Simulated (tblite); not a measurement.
# ZnBHOF2 (SMILES [OH][Zn][B](F)F): GFN1-xTB

What is the vertical singlet–triplet gap of ZnBHOF2 at GFN1-xTB? 

The calculation is run with tblite 0.8.0.

29 further runs of the same task are left out: 29 set aside as unsound or not needed.

## (1) The structure to begin with

ZnBHOF2: 6 atoms, total charge 0, spin state singlet. SMILES: `[OH][Zn][B](F)F`. Geometry: a GFN2-xTB relaxation, a rough one for these elements and not checked as a minimum.

Bond lengths: O1–Zn2 1.704 Å, Zn2–B3 2.031 Å, B3–F4 1.316 Å, B3–F5 1.317 Å, O1–H6 0.953 Å. Angles: O1–Zn2–B3 132.1°, Zn2–B3–F4 127.7°, Zn2–B3–F5 120.5°, F4–B3–F5 111.5°, Zn2–O1–H6 146.4°.

## (2) Energy and forces at GFN1-xTB

Input file calc.py:

```python
import json
import numpy as np
from ase import Atom, Atoms
from tblite.ase import TBLite
from ase.units import Hartree
from ase.units import Debye

atoms = Atoms([
    Atom("O", (-1.403490, 0.588170, 1.335740)),
    Atom("Zn", (-0.001430, -0.243410, 0.839310)),
    Atom("B", (0.936940, -0.381760, -0.956720)),
    Atom("F", (1.073220, -1.449800, -1.714030)),
    Atom("F", (1.388420, 0.698200, -1.560530)),
    Atom("H", (-1.993650, 0.788590, 2.056230)),
])
start = atoms.get_positions()

atoms.calc = TBLite(method="GFN1-xTB", accuracy=0.1, spin_polarization=1.0, verbosity=0)
print(f"E: {atoms.get_potential_energy() / Hartree:.6f} Eh")
print(f"Dipole: {np.linalg.norm(atoms.get_dipole_moment()) / Debye:.4f} D")
print("Charges:", np.round(atoms.get_charges(), 4))
print("Forces (eV/angstrom):")
for a, F in zip(atoms, atoms.get_forces()):
    print(f"{a.symbol:<2} {F[0]:11.6f} {F[1]:11.6f} {F[2]:11.6f}")
json.dump(dict(energy=atoms.get_potential_energy(), forces=atoms.get_forces().tolist(), dipole=atoms.get_dipole_moment().tolist(), charges=atoms.get_charges().tolist(),
               symbols=atoms.get_chemical_symbols(), start=start.tolist(), final=atoms.positions.tolist()), open("results.json", "w"))
```

Launch:

```console
$ python calc.py
```

Standard output:

```text
E: -17.796112 Eh
Dipole: 3.8989 D
Charges: [-0.7204  0.4547  0.5104 -0.2868 -0.2815  0.3237]
Forces (eV/angstrom):
O    -0.562594    0.288264    0.350229
Zn    0.534119   -0.307587   -0.317277
B    -0.328563    0.010360    0.813995
F     0.109754   -0.856774   -0.504115
F     0.371092    0.800330   -0.421246
H    -0.123808    0.065406    0.078414
```

Wall time 0.5 s (1 thread of Intel Xeon at 2.50GHz (Skylake/Cascade Lake), shared host).

## (3) The triplet at the same level

Input file geom.xyz:

```xyz
6

O     -1.403490     0.588170     1.335740
Zn    -0.001430    -0.243410     0.839310
B      0.936940    -0.381760    -0.956720
F      1.073220    -1.449800    -1.714030
F      1.388420     0.698200    -1.560530
H     -1.993650     0.788590     2.056230
```

Input file xtb_job.py:

```python
import json
import numpy as np
from tblite.interface import Calculator
from tblite.interface import symbols_to_numbers

symbols = list(map(str, np.loadtxt("geom.xyz", skiprows=2, usecols=0, dtype=str, ndmin=1)))
numbers = np.array(symbols_to_numbers(symbols))
positions = np.loadtxt("geom.xyz", skiprows=2, usecols=(1, 2, 3), ndmin=2) / 0.5291772

xtb = Calculator("GFN1-xTB", numbers, positions, charge=0, uhf=2)
xtb.set("accuracy", 0.1)
xtb.add("spin-polarization", 1.0)
result = xtb.singlepoint()

print(f"E(total): {result.get('energy') * 2625.4996:.8f} kJ/mol")
eps = np.atleast_2d(result.get("orbital-energies")) * 27.211386
occ = np.atleast_2d(result.get("orbital-occupations"))
filled = occ.sum(axis=0) if eps.shape[0] == 1 else occ[0]
homo = np.nonzero(filled > 0.5)[0].max()
print(f"HOMO {eps[0, homo]:.4f} eV")
if homo + 1 < eps.shape[1]:
    print(f"LUMO {eps[0, homo + 1]:.4f} eV, gap {eps[0, homo + 1] - eps[0, homo]:.4f} eV")
mu = result.get("dipole") * 2.541746
print(f"Dipole moment: {np.linalg.norm(mu):.4f} D, components " + " ".join(f"{c:.4f}" for c in mu))
q = result.get("charges")
g = result.get("gradient")
print("atom     charge      dE/dx        dE/dy        dE/dz   (Eh/bohr)")
for i, s in enumerate(symbols):
    print(f"{s:<2}{i + 1:<3} {q[i]:9.4f} {g[i, 0]:12.7f} {g[i, 1]:12.7f} {g[i, 2]:12.7f}")
print(f"gradient norm {np.linalg.norm(g):.6f} Eh/bohr")
out = {k: np.asarray(result.get(k)).tolist() for k in ("energy", "gradient", "charges", "dipole", "orbital-energies", "orbital-occupations")}
out.update(symbols=symbols, positions=(positions * 0.529177210903).tolist())
json.dump(out, open("results.json", "w"))
```

Launch:

```console
$ python xtb_job.py
```

Standard output:

```text
------------------------------------------------------------
  cycle        total energy    energy error   density error
------------------------------------------------------------
      1     -17.37381172832  -1.7445816E+01   5.8561706E-01
      2     -17.61099418708  -2.3718246E-01   3.4588477E-01
      3     -17.61906376829  -8.0695812E-03   1.4528055E-01
      4     -17.63489700211  -1.5833234E-02   8.2808146E-02
      5     -17.63621250201  -1.3154999E-03   2.1361272E-02
      6     -17.63742089777  -1.2083958E-03   4.9376108E-03
      7     -17.63732306803   9.7829735E-05   7.0277708E-03
      8     -17.63744382110  -1.2075307E-04   1.6582327E-03
      9     -17.63744768039  -3.8592924E-06   1.0028391E-03
     10     -17.63745041592  -2.7355211E-06   3.2891476E-05
     11     -17.63745041654  -6.2569327E-10   2.4280295E-05
     12     -17.63745041789  -1.3438068E-09   4.8906081E-06
     13     -17.63745041793  -4.5051962E-11   2.4719038E-06
     14     -17.63745041794  -8.6330942E-12   6.4633140E-07
------------------------------------------------------------

 total:                                   0.016 sec
E(total): -46307.11901732 kJ/mol
HOMO -7.3562 eV
LUMO -6.5484 eV, gap 0.8078 eV
Dipole moment: 3.4874 D, components -0.1346 -1.0396 3.3261
atom     charge      dE/dx        dE/dy        dE/dz   (Eh/bohr)
O 1     -0.6841    0.0203915   -0.0142262    0.0075228
Zn2      0.4281   -0.0232940    0.0122553   -0.0305484
B 3      0.4752    0.0605888   -0.0103296    0.0178857
F 4     -0.2810   -0.0204231    0.0484705    0.0085276
F 5     -0.2754   -0.0339108   -0.0403829    0.0025435
H 6      0.3371   -0.0033524    0.0042130   -0.0059313
gradient norm 0.109950 Eh/bohr
```

Wall time 0.79 s (1 thread of Intel Xeon at 2.50GHz (Skylake/Cascade Lake), shared host).

## (4) Results

Level: GFN1-xTB.

| quantity | value |
| --- | --- |
| singlet: total energy | -17.79611 Eh |
| singlet: dipole moment | 3.90 D |
| singlet: largest force on an atom | 1.000 eV/Å |
| triplet: total energy | -17.63745 Eh |
| triplet: dipole moment | 3.49 D |
| triplet: HOMO energy (as the program lists it) | -7.36 eV |
| triplet: LUMO energy (as the program lists it) | -6.55 eV |
| triplet: largest force on an atom | 3.292 eV/Å |
| vertical energy of the triplet above the singlet | 4.317 eV |

In words: At this shape the triplet lies 4.32 eV (417 kJ/mol) above the singlet. The largest force (singlet) is 1.00 eV/Å: the shape isn't a stationary point for this species at this level. Mulliken charges (triplet) run from -0.68 on O1 to +0.48 on B3.
